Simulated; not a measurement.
# B: a trial structure relaxed, part 2 of 3

Where does this trial cell of B go when cell and atoms are let free?

DFT PBE, scalar-relativistic, plane waves, PAW. The steps go on from the part before.

**4. Final relaxation**

The end of the coarse run is made exact in the group found at a tolerance of 0.06 Å and reduced to its primitive cell.

The input, input.yaml:

```yaml
crystal:
  lattice:
    - [-2.3180465345, 2.3180465345, 3.9499865413]
    - [2.3180465345, -2.3180465345, 3.9499865413]
    - [2.3180465345, 2.3180465345, -3.9499865413]
  atoms:
    - { symbol: B, position: [0.63402223, 0.2329508596, 0.0341674695] }
    - { symbol: B, position: [0.1987833901, 0.5998547605, 0.9658325305] }
    - { symbol: B, position: [0.9829508596, 0.4487833901, 0.0989286296] }
    - { symbol: B, position: [0.3498547605, 0.88402223, 0.9010713704] }
    - { symbol: B, position: [0.1987833901, 0.2329508596, 0.5989286296] }
    - { symbol: B, position: [0.63402223, 0.5998547605, 0.4010713704] }
    - { symbol: B, position: [0.3498547605, 0.4487833901, 0.4658325305] }
    - { symbol: B, position: [0.9829508596, 0.88402223, 0.5341674695] }
    - { symbol: B, position: [0.3422926894, 0.0346150198, 0.3076776696] }
    - { symbol: B, position: [0.7269373503, 0.0346150198, 0.6923223304] }
    - { symbol: B, position: [0.7846150198, 0.9769373503, 0.1923223304] }
    - { symbol: B, position: [0.7846150198, 0.5922926894, 0.8076776696] }
basis:
  ecutwfc: 420
kpoints:
  mp_grid: { grid: [12, 12, 12] }
hamiltonian:
  xc: pbe
scf:
  occupations: { method: gaussian, width: 0.1 }
output:
  forces: true
  stress: true
  eigenvalues: true
  write_density: true
  write_potential: true
  elf: true
  volumetric_format: npy
relax:
  adjacent_minimum: "off"
  f_tol: 0.01
  max_steps: 80
  cell: { stress_tol: 0.05 }
```

Command:

```
$ dft run input.yaml --threads 1 --pin off --max-ram 2560MiB --backend cpu --events-out ev --progress --plain --runs-dir out
```

Output:

```text
Warning: RAYON_NUM_THREADS=1 ignored (pool sized by the plan → 1); use --threads N
Engine: dft, aarch64-unknown-linux-gnu
Pseudopotentials: kind: paw
Pseudopotential: B, paw, valence charge 3, recommended cutoff 420 eV (normal), B.paw
Functional definition: PBE
  parameter kappa = 0.804
  parameter beta = 0.06672455060314922
  exchange = pbe_x(kappa = kappa, mu = beta*pi^2/3)
  correlation = pbe_c(beta = beta)
Crystal: 12 atoms, lattice volume = 84.898 Å³
Basis set: ecut = 420 eV, 1669 PW (Γ), exchange–correlation on 72×72×72 points (8 copies of the dense FFT grid, shifted against one another)
Bands: 30, of which v1, the nominal top of the filled ones, is band 18 counted from 1 (17 counted from 0)
Symmetry: 8 space group operations
Space group: I41md (ITA 109), of the structure as read, at distance tolerance 4.4e-5 Å
k-points: 163 of 1728 (time reversal used)
Non-local potential: B, projectors of the file, l = 0: 2, l = 1: 2, l = 2: 1
PAW form: soft (Blöchl's): semilocal exchange-correlation on the pseudo side does not see the compensation charge
PAW one-centre angular grid: B, 110 points (default); XC on 64 Gauss nodes
Initial density: superposition of atomic densities (neutral atoms: chi_scale 0, normalization atom), corrected by the library's trained network
Initial wavefunctions: pseudopotential atomic-orbital guess
Functional: x = pbe(κ = 0.804, μ = 0.2195149727645171), c = pbe(β = 0.06672455060314922)
SCF iter   1: F=—  HF=-1862.301843 eV  |F-HF|=—  |Δ(HF+E_count)|=         —  Δρ=7.53e-3  dr2=4.81e-2  ethr=1.77e-3  ⟨swp⟩=5.8  Hψ=23483  notcnv=0  defer=77
preconditioner: auto → Kerker (q_TF=auto, 2.365 Å⁻¹)  [metal: Δε(μ)=0.007 eV  Ē_g=10.795 eV  σ=0.100 eV  W_gap=0.04  n_scr=14 (ndim 8)  ℏωp=24.2 eV  f_vac=0.000  D(μ)=2.59/eV (n_scr^D=14)]
SCF iter   2: F=—  HF=-1862.293638 eV  |F-HF|=—  |Δ(HF+E_count)|=   8.21e-3  Δρ=3.86e-3  dr2=1.05e-2  ethr=1.34e-4  ⟨swp⟩=1.0  Hψ=6194  notcnv=0  defer=196
SCF iter   3: F=—  HF=-1862.291696 eV  |F-HF|=—  |Δ(HF+E_count)|=   1.94e-3  Δρ=6.56e-4  dr2=2.95e-4  ethr=2.91e-5  ⟨swp⟩=2.2  Hψ=6962  notcnv=0  defer=196
SCF iter   4: F=—  HF=-1862.291679 eV  |F-HF|=—  |Δ(HF+E_count)|=   1.69e-5  Δρ=9.84e-5  dr2=9.27e-6  ethr=8.21e-7  ⟨swp⟩=2.1  Hψ=6976  notcnv=0  defer=196
SCF iter   5: F=—  HF=-1862.291680 eV  |F-HF|=—  |Δ(HF+E_count)|=   9.43e-7  Δρ=1.89e-5  dr2=3.46e-7  ethr=2.58e-8  ⟨swp⟩=2.2  Hψ=6985  notcnv=0  defer=196
SCF iter   6: F=-1862.291680 eV  HF=-1862.291680 eV  |F-HF|=5.56e-10  |Δ(HF+E_count)|=   5.16e-8  Δρ=2.36e-6  dr2=4.39e-9  ethr=2.78e-10  ⟨swp⟩=12.9  Hψ=31003  notcnv=0
SCF 1 converged in 6 iterations: F = -1862.291680 eV  dr2 = 4.39e-9
relax step   1: F+E_penalty+E_count = -1862.29167979 eV  Δ(F+E_penalty+E_count) = +0.000e0 eV  max|allowed force component| = 4.256e-2 eV/Å  Δτ_max = 0.0000 Å  P = +0.174 GPa  Ω = 84.898 Å³  (6 SCF iters, dr2 threshold 1.00e-7 eV, accepted)
Crystal: 12 atoms, lattice volume = 84.935 Å³
Initial density: handed on by an earlier stage of this run
Initial wavefunctions: those handed on with the density
iter 1 solved again at ethr=3.84e-7 eV; its pass at ethr=3.10e-3 eV (dr2=1.38e-4 eV) is discarded
SCF iter   1: F=—  HF=-1862.292611 eV  |F-HF|=—  |Δ(HF+E_count)|=         —  Δρ=3.57e-4  dr2=1.39e-4  ethr=3.84e-7  ⟨swp⟩=2.9  Hψ=20526  notcnv=0
preconditioner: auto → Kerker (q_TF=auto, 2.365 Å⁻¹)  [metal: Δε(μ)=0.007 eV  Ē_g=10.796 eV  σ=0.100 eV  W_gap=0.04  n_scr=14 (ndim 8)  ℏωp=24.2 eV  f_vac=0.000  D(μ)=2.58/eV (n_scr^D=14)]
SCF iter   2: F=—  HF=-1862.292582 eV  |F-HF|=—  |Δ(HF+E_count)|=   2.90e-5  Δρ=1.98e-4  dr2=4.35e-5  ethr=3.84e-7  ⟨swp⟩=1.0  Hψ=4890  notcnv=0
SCF iter   3: F=-1862.292569 eV  HF=-1862.292569 eV  |F-HF|=7.14e-8  |Δ(HF+E_count)|=   1.34e-5  Δρ=2.05e-5  dr2=3.70e-7  ethr=1.82e-9  ⟨swp⟩=9.5  Hψ=37359  notcnv=0
SCF 2 converged in 3 iterations: F = -1862.292569 eV  dr2 = 3.70e-7
relax step   2: F+E_penalty+E_count = -1862.29256895 eV  Δ(F+E_penalty+E_count) = -8.892e-4 eV  max|allowed force component| = 4.119e-2 eV/Å  Δτ_max = 0.0015 Å  P = +0.058 GPa  Ω = 84.935 Å³  energy of the carried Pulay correction = -7.616e-5 eV  (3 SCF iters, dr2 threshold 6.54e-7 eV, accepted)
Crystal: 12 atoms, lattice volume = 85.001 Å³
iter 1 solved again at ethr=9.26e-6 eV; its pass at ethr=3.10e-3 eV (dr2=3.33e-3 eV) is discarded
SCF iter   1: F=—  HF=-1862.295368 eV  |F-HF|=—  |Δ(HF+E_count)|=         —  Δρ=1.59e-3  dr2=3.28e-3  ethr=9.26e-6  ⟨swp⟩=2.0  Hψ=18733  notcnv=0
preconditioner: auto → Kerker (q_TF=auto, 2.364 Å⁻¹)  [metal: Δε(μ)=0.010 eV  Ē_g=10.790 eV  σ=0.100 eV  W_gap=0.05  n_scr=14 (ndim 8)  ℏωp=24.2 eV  f_vac=0.000  D(μ)=2.54/eV (n_scr^D=14)]
SCF iter   2: F=—  HF=-1862.294696 eV  |F-HF|=—  |Δ(HF+E_count)|=   6.72e-4  Δρ=8.15e-4  dr2=8.32e-4  ethr=9.12e-6  ⟨swp⟩=1.0  Hψ=4890  notcnv=0
SCF iter   3: F=—  HF=-1862.294441 eV  |F-HF|=—  |Δ(HF+E_count)|=   2.55e-4  Δρ=1.10e-4  dr2=1.65e-5  ethr=2.31e-6  ⟨swp⟩=2.1  Hψ=7100  notcnv=0
SCF iter   4: F=—  HF=-1862.294438 eV  |F-HF|=—  |Δ(HF+E_count)|=   3.62e-6  Δρ=3.18e-5  dr2=6.59e-7  ethr=4.59e-8  ⟨swp⟩=2.7  Hψ=7327  notcnv=0
SCF iter   5: F=-1862.294438 eV  HF=-1862.294438 eV  |F-HF|=2.63e-9  |Δ(HF+E_count)|=   9.41e-8  Δρ=3.45e-6  dr2=1.44e-8  ethr=4.78e-10  ⟨swp⟩=10.8  Hψ=32318  notcnv=0
SCF 3 converged in 5 iterations: F = -1862.294438 eV  dr2 = 1.44e-8
relax step   3: F+E_penalty+E_count = -1862.29443783 eV  Δ(F+E_penalty+E_count) = -1.869e-3 eV  max|allowed force component| = 4.888e-2 eV/Å  Δτ_max = 0.0069 Å  P = -0.008 GPa  Ω = 85.001 Å³  energy of the carried Pulay correction = -2.157e-4 eV  (5 SCF iters, dr2 threshold 1.72e-7 eV, accepted)
[... from here on, the SCF cycles and remarks between the steps are left out ...]
relax step   4: F+E_penalty+E_count = -1862.29971997 eV  Δ(F+E_penalty+E_count) = -5.282e-3 eV  max|allowed force component| = 1.159e-1 eV/Å  Δτ_max = 0.0189 Å  P = +0.132 GPa  Ω = 85.191 Å³  energy of the carried Pulay correction = -6.163e-4 eV  (6 SCF iters, dr2 threshold 2.36e-7 eV, accepted)
relax step   5: F+E_penalty+E_count = -1863.16602418 eV  Δ(F+E_penalty+E_count) = -8.663e-1 eV  max|allowed force component| = 1.490e0 eV/Å  Δτ_max = 0.1956 Å  P = +1.464 GPa  Ω = 87.221 Å³  energy of the carried Pulay correction = -4.832e-3 eV  (6 SCF iters, dr2 threshold 8.40e-7 eV, accepted)
relax step   6: F+E_penalty+E_count = -1864.52204227 eV  Δ(F+E_penalty+E_count) = -1.356e0 eV  max|allowed force component| = 3.059e0 eV/Å  Δτ_max = 0.1968 Å  P = +4.907 GPa  Ω = 87.807 Å³  energy of the carried Pulay correction = -6.031e-3 eV  (6 SCF iters, dr2 threshold 1.20e-6 eV, accepted)
relax step   7: F+E_penalty+E_count = -1864.74892964 eV  Δ(F+E_penalty+E_count) = -2.269e-1 eV  max|allowed force component| = 1.899e0 eV/Å  Δτ_max = 0.0981 Å  P = +5.356 GPa  Ω = 87.721 Å³  energy of the carried Pulay correction = -5.854e-3 eV  (6 SCF iters, dr2 threshold 1.20e-6 eV, accepted)
relax step   8: F+E_penalty+E_count = -1865.06826114 eV  Δ(F+E_penalty+E_count) = -3.193e-1 eV  max|allowed force component| = 3.752e-1 eV/Å  Δτ_max = 0.0537 Å  P = -1.214 GPa  Ω = 88.775 Å³  energy of the carried Pulay correction = -7.993e-3 eV  (6 SCF iters, dr2 threshold 1.20e-6 eV, accepted)
relax step   9: F+E_penalty+E_count = -1865.09332768 eV  Δ(F+E_penalty+E_count) = -2.507e-2 eV  max|allowed force component| = 1.222e-1 eV/Å  Δτ_max = 0.0188 Å  P = +0.268 GPa  Ω = 88.446 Å³  energy of the carried Pulay correction = -7.328e-3 eV  (5 SCF iters, dr2 threshold 1.20e-6 eV, accepted)
relax step  10: F+E_penalty+E_count = -1865.09969322 eV  Δ(F+E_penalty+E_count) = -6.366e-3 eV  max|allowed force component| = 2.053e-2 eV/Å  Δτ_max = 0.0064 Å  P = -0.119 GPa  Ω = 88.606 Å³  energy of the carried Pulay correction = -7.651e-3 eV  (4 SCF iters, dr2 threshold 1.20e-6 eV, accepted)
relax step  11: F+E_penalty+E_count = -1865.10002350 eV  Δ(F+E_penalty+E_count) = -3.303e-4 eV  max|allowed force component| = 7.319e-3 eV/Å  Δτ_max = 0.0019 Å  P = -0.011 GPa  Ω = 88.541 Å³  energy of the carried Pulay correction = -7.520e-3 eV  (5 SCF iters, dr2 threshold 4.78e-8 eV, accepted)
relax step  12: F+E_penalty+E_count = -1865.14435430 eV  Δ(F+E_penalty+E_count) = -4.433e-2 eV  max|allowed force component| = 1.003e-2 eV/Å  Δτ_max = 0.0000 Å  P = +0.469 GPa  Ω = 88.541 Å³  stress off target by 7.49e-1 GPa  SCF on the basis re-selected at this cell (its energy is not comparable with the rows above)  (5 SCF iters)
relax step  13: F+E_penalty+E_count = -1865.14566863 eV  Δ(F+E_penalty+E_count) = -1.314e-3 eV  max|allowed force component| = 1.153e-2 eV/Å  Δτ_max = 0.0045 Å  P = +0.071 GPa  Ω = 88.677 Å³  energy of the carried Pulay correction = -3.357e-4 eV  (4 SCF iters, dr2 threshold 1.20e-6 eV, accepted)
relax step  14: F+E_penalty+E_count = -1865.14562937 eV  Δ(F+E_penalty+E_count) = +3.926e-5 eV  max|allowed force component| = 1.064e-3 eV/Å  Δτ_max = 0.0007 Å  P = -0.011 GPa  Ω = 88.715 Å³  energy of the carried Pulay correction = -4.132e-4 eV  (5 SCF iters, dr2 threshold 1.49e-8 eV, accepted)
iter 1 solved again at ethr=3.75e-7 eV; its pass at ethr=3.10e-3 eV (dr2=1.35e-4 eV) is discarded
SCF iter   1: F=—  HF=-1865.146081 eV  |F-HF|=—  |Δ(HF+E_count)|=         —  Δρ=2.26e-5  dr2=4.34e-8  ethr=3.75e-7  ⟨swp⟩=3.1  Hψ=36447  notcnv=0
eigensolver tolerance schedule: the retry pair's looser diagonalisation over-reported the residual by 3103.98 of it (diagonalisation noise at 0.60 of the residual, at the tolerance the schedule requests for it); recorded, not acted on — ethr = c·dr2/N_el stays at c = 1.0e-1
SCF iter   2: F=—  HF=-1865.146089 eV  |F-HF|=—  |Δ(HF+E_count)|=   7.90e-6  Δρ=1.21e-5  dr2=1.27e-8  ethr=1.21e-10  ⟨swp⟩=2.5  Hψ=8198  notcnv=0
SCF iter   3: F=-1865.146089 eV  HF=-1865.146089 eV  |F-HF|=9.94e-11  |Δ(HF+E_count)|=   1.28e-7  Δρ=4.10e-7  dr2=1.05e-10  ethr=1.00e-12  ⟨swp⟩=6.4  Hψ=27736  notcnv=0
SCF 15 converged in 3 iterations: F = -1865.146089 eV  dr2 = 1.05e-10
relax step  15: F+E_penalty+E_count = -1865.14608881 eV  Δ(F+E_penalty+E_count) = -4.594e-4 eV  max|allowed force component| = 9.829e-4 eV/Å  Δτ_max = 0.0000 Å  P = -0.005 GPa  Ω = 88.715 Å³  stress off target by 2.37e-2 GPa  SCF on the basis re-selected at this cell (its energy is not comparable with the rows above)  (3 SCF iters)
basis re-selected at this cell: Δ(F+E_penalty+E_count) = -4.594e-4 eV, ΔP = +0.006 GPa vs the last step (what re-selecting the basis moved, of the pressure what is left beyond the Pulay correction that the steps carried, after the strain that the cell walked since its last selection, with what the two solves' SCF thresholds leave and, on support functions, any second-order correction that the steps lacked; it is no measure of the basis error at this ecutwfc). This SCF's stress stands 2.37e-2 GPa from its target on what of the cell is left free (relax.cell.stress_tol is 5.00e-2 GPa) and its largest allowed force component is 9.83e-4 eV/Å (relax.f_tol is 1.00e-2 eV/Å): within both
SCF converged after 3 iterations
Free energy (F): -1865.146089 eV
Harris-Foulkes:  -1865.146089 eV  (|F-HF|=9.94e-11)
Internal energy: -1865.130957 eV  (E = F + TS)
E sigma→0 (E₀):  -1865.138523 eV
Entropy (-TS):   -0.015131 eV (-1.261 meV/atom)
Fermi energy:    8.792051 eV
--- Per-component energies (eV) ---
  E_band       = 98.474468
  E_kinetic    = 581.594185
  E_local      = -298.019689  (includes V_loc(G=0)·N_el)
  E_nonlocal   = 141.187906
  E_hartree    = 80.704857
  E_xc         = -384.117964
  E_vxc        = -455.796630  (∫ρ·V_xc dr)
  E_paw        = -943.020521  (= ΣΔE_a)
  E_vpaw       = -31.901082  (= ΣTr[D̂ρ^β])
  E_aug_tail   = -0.000035  (compensation charges beyond the density's cutoff)
  E_ewald      = -1043.459697
  E_smearing   = -0.015131  (= −TS)
  E_closure    = -0.000000  (closes the sum)
  Σ components = -1865.146089   (vs F -1865.146089, Δ=0.00e0)
--- Forces (eV/Å), atoms counted from 1 ---
  atom   1  B     -0.00098291     0.00073190    -0.00031599
  atom   2  B      0.00098291    -0.00073190    -0.00031599
  atom   3  B     -0.00073190    -0.00098291    -0.00031599
  atom   4  B      0.00073190     0.00098291    -0.00031599
  atom   5  B     -0.00098291    -0.00073190    -0.00031599
  atom   6  B      0.00098291     0.00073190    -0.00031599
  atom   7  B     -0.00073190     0.00098291    -0.00031599
  atom   8  B      0.00073190    -0.00098291    -0.00031599
  atom   9  B      0.00000000     0.00039781     0.00063223
  atom  10  B      0.00000000    -0.00039781     0.00063223
  atom  11  B     -0.00039781     0.00000000     0.00063223
  atom  12  B      0.00039781     0.00000000     0.00063223
  max |Σ_I F_I| component: 1.01e-6 eV/Å
--- Stress (GPa, compression-positive) ---
        0.004118       0.000000       0.000000
        0.000000       0.004118      -0.000000
        0.000000       0.000000      -0.023698
  P = ⅓ Tr σ = -0.0052 GPa (-0.052 kbar)
--- Band table (eV; the first three rows and the last of 163) ---
  k-point 0: bands = ["-6.5823", "-0.9343", "-0.9343", "-0.4878", "0.3045", "0.3045", "0.8286", "0.9651", "1.8200", "2.7404", "2.8152", "3.8746", "3.8746", "4.4755", "7.5844", "7.6866", "8.9883", "9.7930", "9.7930", "13.0809", "13.0809", "13.4909", "13.7647", "14.3746", "14.3746", "14.6427", "16.8784", "17.2323", "17.2323", "17.5277"]
  k-point 1: bands = ["-6.5246", "-1.2851", "-1.0715", "-0.6583", "0.1488", "0.5270", "1.0574", "1.2889", "1.6286", "2.7202", "3.0550", "3.9565", "4.0835", "4.7043", "7.5148", "7.5500", "8.6906", "9.6777", "9.7838", "12.6596", "13.1227", "13.7045", "13.8049", "14.1877", "14.7362", "14.9057", "16.6318", "16.8917", "17.3676", "17.4277"]
  k-point 2: bands = ["-6.3527", "-1.9028", "-1.3563", "-1.0723", "-0.1545", "0.8599", "1.1378", "1.5635", "2.1670", "2.8417", "3.6488", "4.1947", "4.4685", "5.2456", "7.0342", "7.3829", "8.0521", "9.3029", "9.7414", "12.3315", "12.7173", "13.8250", "13.9058", "14.2541", "15.2635", "15.2989", "16.2018", "16.2433", "16.9827", "17.3217"]
  k-point 162: bands = ["-4.5303", "-4.5303", "-2.3848", "-2.3848", "-0.3707", "-0.3707", "3.6831", "3.6831", "3.8126", "3.8126", "5.1261", "5.1261", "5.9310", "5.9310", "6.7265", "6.7265", "6.9729", "6.9729", "9.6269", "9.6269", "10.7208", "10.7208", "15.0439", "15.0439", "15.4858", "15.4858", "16.3691", "16.3691", "16.7900", "16.7900"]
--- Relaxed structure (13 steps of the walk, 13 accepted, 2 SCFs on fresh bases) ---
  F+E_penalty+E_count = -1865.14608881 eV   max|allowed force component| = 9.829e-4 eV/Å   (the final SCF, on the basis selected at the relaxed cell)
  cell:  # Å, volume = 88.7152 Å³
    - [-2.5178764533130913, 2.5178764533130913, 3.4983960571871613]
    - [2.5178764533130913, -2.5178764533130913, 3.4983960571871613]
    - [2.5178764533130913, 2.5178764533130913, -3.4983960571871613]
  atoms:
    - { symbol: B, position: [0.7471880948751378, 0.2523211974572601, 0.14181577650971636] }
    - { symbol: B, position: [0.11050542094754359, 0.6053723183654212, 0.8581842234902832] }
    - { symbol: B, position: [1.0023211974572601, 0.3605054209475437, 0.005133102582122184] }
    - { symbol: B, position: [0.3553723183654214, 0.9971880948751378, 0.9948668974178777] }
    - { symbol: B, position: [0.11050542094754366, 0.25232119745725995, 0.5051331025821222] }
    - { symbol: B, position: [0.7471880948751379, 0.6053723183654214, 0.4948668974178777] }
    - { symbol: B, position: [0.3553723183654214, 0.3605054209475437, 0.35818422349028367] }
    - { symbol: B, position: [1.0023211974572601, 0.9971880948751377, 0.6418157765097163] }
    - { symbol: B, position: [0.3458486134997011, 0.009727124102318619, 0.33612148939738246] }
    - { symbol: B, position: [0.6736056347049364, 0.009727124102318617, 0.6638785106026178] }
    - { symbol: B, position: [0.7597271241023185, 0.923605634704936, 0.16387851060261746] }
    - { symbol: B, position: [0.7597271241023187, 0.5958486134997012, 0.8361214893973824] }
```

Run time: 10 min. Hardware: 1 thread of Arm Neoverse V2, shared host; peak memory 0.61 GiB.

The steps of the relaxation:

```
step  energy from step 1 (eV/cell)  largest force component (eV/Å)  pressure (GPa)  volume (Å³)
   1                        0.0000                          0.0426            0.17        84.90
   2                       -0.0009                          0.0412            0.06        84.93
   3                       -0.0028                          0.0489           -0.01        85.00
   4                       -0.0080                          0.1159            0.13        85.19
   5                       -0.8743                          1.4901            1.46        87.22
   6                       -2.2304                          3.0587            4.91        87.81
   7                       -2.4572                          1.8986            5.36        87.72
   8                       -2.7766                          0.3752           -1.21        88.78
   9                       -2.8016                          0.1222            0.27        88.45
  10                       -2.8080                          0.0205           -0.12        88.61
  11                       -2.8083                          0.0073           -0.01        88.54
  12                       -2.8527                          0.0100            0.47        88.54
  13                       -2.8540                          0.0115            0.07        88.68
  14                       -2.8539                          0.0011           -0.01        88.72
  15                       -2.8544                          0.0010           -0.01        88.72
```

Step 1 is the start. Steps 12, 15 each repeat the geometry before them on a plane-wave basis chosen anew, so the energy can jump there without any move.

Lengths and angles in the start's conventional setting:

|  | before | after | change |
| --- | --- | --- | --- |
| a (Å) | 4.636 | 5.036 | +8.6 % |
| b (Å) | 4.636 | 5.036 | +8.6 % |
| c (Å) | 7.900 | 6.997 | -11.4 % |
| volume (Å³/atom) | 7.07 | 7.39 | +4.5 % |
| shortest distance (Å) | 1.701 | 1.651 | -3.0 % |
| space group (0.01 Å) | I4_1md | I4_1md | same |

The run keeps the 8 symmetry operations of the start, so it could not have lowered the symmetry.

Axes a, b and c in the maps are those of this run's conventional cell (a, b, c = 5.036, 5.036, 6.997 Å).

Density in a lattice plane of the grid's cell (edges 5.04 and 7.00 Å, at 0.164 of the third edge), which holds B.

Ten even steps from '0' (0.06 e/Å³) to '9' (0.80 e/Å³):
```
234686589998568643
223688689898688632
223589875557898532
234688743234788643
334688642224688643
223577643334677532
112345555555554321
001234578887543210
011234688788643211
122334686368643322
333344567676544333
333443333433334433
223443211111234432
234553210001235543
456786310001368765
787566410001466578
899666410001476699
788886421012468888
556777532223577765
445688776567788654
```
Columns run along the first of these edges and rows up along the second, over one cell in 18 and 20 even steps from the bottom left corner. Atoms in the plane (fractional): B at (0.68, 0.93), B at (0.82, 0.18), B at (0.32, 0.93), B at (0.18, 0.18), B at (0.50, 0.51).

ELF in the same plane.

Ten even steps from '0' (0.00) to '9' (0.92):
```
345641028983004654
234541027972014543
224676545654567642
334688753235788643
555798742224789755
445788644444688754
224566566666566542
012455666566655421
223456652025665432
665567750015776556
876557763136775567
776555555455555567
455665422222456655
345776420002467754
554456520002565445
862003531013530026
873013531013531037
876457642124675467
666788755555788766
446775458985457764
```
Columns run along the first of these edges and rows up along the second, over one cell in 18 and 20 even steps from the bottom left corner. Atoms in the plane (fractional): B at (0.68, 0.93), B at (0.82, 0.18), B at (0.32, 0.93), B at (0.18, 0.18), B at (0.50, 0.51).

Both are smooth fields of the valence electrons: close to the nuclei they are not physical.

The highest ELF values outside the cores: 0.97 on the B–B line, 0.8 Å from B; 0.87 between the atoms, 1.0 Å from B.

[end of part 2 of 3]
